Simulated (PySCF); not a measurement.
**CH3Cl2Pb− (SMILES [CH3][Pb-]([Cl])[Cl]) at 3 levels**

Aim: a comparison of 3 runs (BHLYP/def2-SVP, r2SCAN/def2-SVP, wB97X/def2-SVP) of CH3Cl2Pb−. 

The calculation is run with PySCF 2.14.0.

**1. Starting point**

CH3Cl2Pb−: 7 atoms, total charge -1, spin state singlet. SMILES: `[CH3][Pb-]([Cl])[Cl]`. The shape comes from GFN2-xTB, which is rough for such elements, and wasn't checked as a minimum.

Bond lengths: C1–Pb2 2.401 Å, Pb2–Cl3 2.608 Å, Pb2–Cl4 2.609 Å, C1–H5 1.091 Å, C1–H6 1.085 Å, C1–H7 1.085 Å. Angles: C1–Pb2–Cl3 96.4°, C1–Pb2–Cl4 96.3°, Cl3–Pb2–Cl4 107.3°, Pb2–C1–H5 109.8°, Pb2–C1–H6 112.2°, Pb2–C1–H7 112.6°, H5–C1–H6 107.4°, H5–C1–H7 107.3°, H6–C1–H7 107.3°.

**2. A single-point energy at BHLYP/def2-SVP (core potential) (run 1)**

Contents of run.py:

```python
from pyscf import gto, dft

mol = gto.M(
    atom='''
C       -1.033460      -0.001700      -0.010310
Pb       1.161720       0.001720      -0.982990
Cl       2.046150      -2.096670       0.289000
Cl       2.035410       2.105320       0.288230
H       -1.782520      -0.144760      -0.789970
H       -1.261030       0.933400       0.491200
H       -1.166290      -0.797300       0.714840
''',
    ecp={'Pb': 'def2-svp'},
    charge=-1,
    max_memory=1860,
    basis='def2-svp',
    verbose=3,
)

mf = dft.RKS(mol)
mf.xc = 'bhandhlyp'
mf.grids.level = 5
mf.conv_tol = 1e-10
mf.kernel()
if not mf.converged:
    mf = mf.newton().run(mf.mo_coeff, mf.mo_occ)

energy = mf.e_tot
print(f'total energy: {energy:.8f} hartree')
```

On the command line:

```sh
$ OMP_NUM_THREADS=1 python run.py
```

The program printed:

```text
converged SCF energy = -1152.87364038223
total energy: -1152.87364038 hartree
```

It took 17 s on 1 thread of Intel Xeon Platinum 8488C (Sapphire Rapids), shared host; peak memory 0.47 GiB.

**3. The energy at r2SCAN/def2-SVP (core potential) (run 2)**

Contents of run.py:

```python
from pyscf import gto, dft

system = gto.Mole()
system.atom = '''
C     -1.033460    -0.001700    -0.010310
Pb     1.161720     0.001720    -0.982990
Cl     2.046150    -2.096670     0.289000
Cl     2.035410     2.105320     0.288230
H     -1.782520    -0.144760    -0.789970
H     -1.261030     0.933400     0.491200
H     -1.166290    -0.797300     0.714840
'''
system.ecp = {'Pb': 'def2-svp'}
system.spin = 0
system.basis = 'def2-svp'
system.max_memory = 1860
system.verbose = 4
system.charge = -1
system.build()

calc0 = dft.RKS(system)
calc0.xc = 'r2scan'
calc0.grids.level = 5
calc0.conv_tol = 1e-10
calc0.kernel()
if not calc0.converged:
    calc0 = calc0.newton().run(calc0.mo_coeff, calc0.mo_occ)

energy = calc0.e_tot
print(f'total energy: {energy:.8f} hartree')
```

On the command line:

```sh
$ OMP_NUM_THREADS=1 python run.py
```

The program printed:

```text
PySCF version 2.14.0

[... 82 lines left out ...]
converged SCF energy = -1153.03655772531
total energy: -1153.03655773 hartree
```

Run time: 29 s. Hardware: 1 thread of Intel Xeon Platinum 8488C (Sapphire Rapids), shared host; peak memory 0.47 GiB.

**4. The energy at wB97X/def2-SVP (core potential) (run 3)**

Contents of geometry.xyz:

```xyz
7

C     -1.033460    -0.001700    -0.010310
Pb     1.161720     0.001720    -0.982990
Cl     2.046150    -2.096670     0.289000
Cl     2.035410     2.105320     0.288230
H     -1.782520    -0.144760    -0.789970
H     -1.261030     0.933400     0.491200
H     -1.166290    -0.797300     0.714840
```

Contents of input.py:

```python
# [CH3][Pb-]([Cl])[Cl]
from pyscf import gto, dft

mol = gto.M(
    atom='geometry.xyz',
    max_memory=1860,
    charge=-1,
    spin=0,
    ecp={'Pb': 'def2-svp'},
    basis='def2-svp',
    verbose=3,
)

mf = dft.RKS(mol, xc='wb97x')
mf.grids.level = 5
mf.conv_tol = 1e-10
mf.kernel()
if not mf.converged:
    mf = mf.newton().run(mf.mo_coeff, mf.mo_occ)

e_tot = mf.e_tot
print(f'total energy: {e_tot:.8f} hartree')
```

On the command line:

```sh
$ OMP_NUM_THREADS=1 python input.py
```

The program printed:

```text
converged SCF energy = -1153.05051505283
total energy: -1153.05051505 hartree
```

Wall time 26 s (1 thread of Intel Xeon Platinum 8488C (Sapphire Rapids), shared host); peak memory 0.48 GiB.

**5. Overview of the runs**

```csv
run,level,energy (Eh),HOMO energy (eV),LUMO energy (eV),HOMO–LUMO gap (eV),wall time
1,BHLYP/def2-SVP (core potential),-1152.873640,-2.42,4.54,6.96,17 s
2,r2SCAN/def2-SVP (core potential),-1153.036558,-0.77,3.29,4.05,29 s
3,wB97X/def2-SVP (core potential),-1153.050515,-3.63,5.58,9.21,26 s
```

**6. Outcome**

```
            quantity           value
 run 3: total energy  -1153.05052 Eh
  run 3: HOMO energy        -3.63 eV
  run 3: LUMO energy         5.58 eV
run 3: HOMO–LUMO gap         9.21 eV
```

**Reading.** The HOMO–LUMO gap runs from 4.05 eV (r2SCAN/def2-SVP) to 9.21 eV (wB97X/def2-SVP). Totals of different functionals can't be ranked against each other. All runs together took 71 s, the longest 29 s.
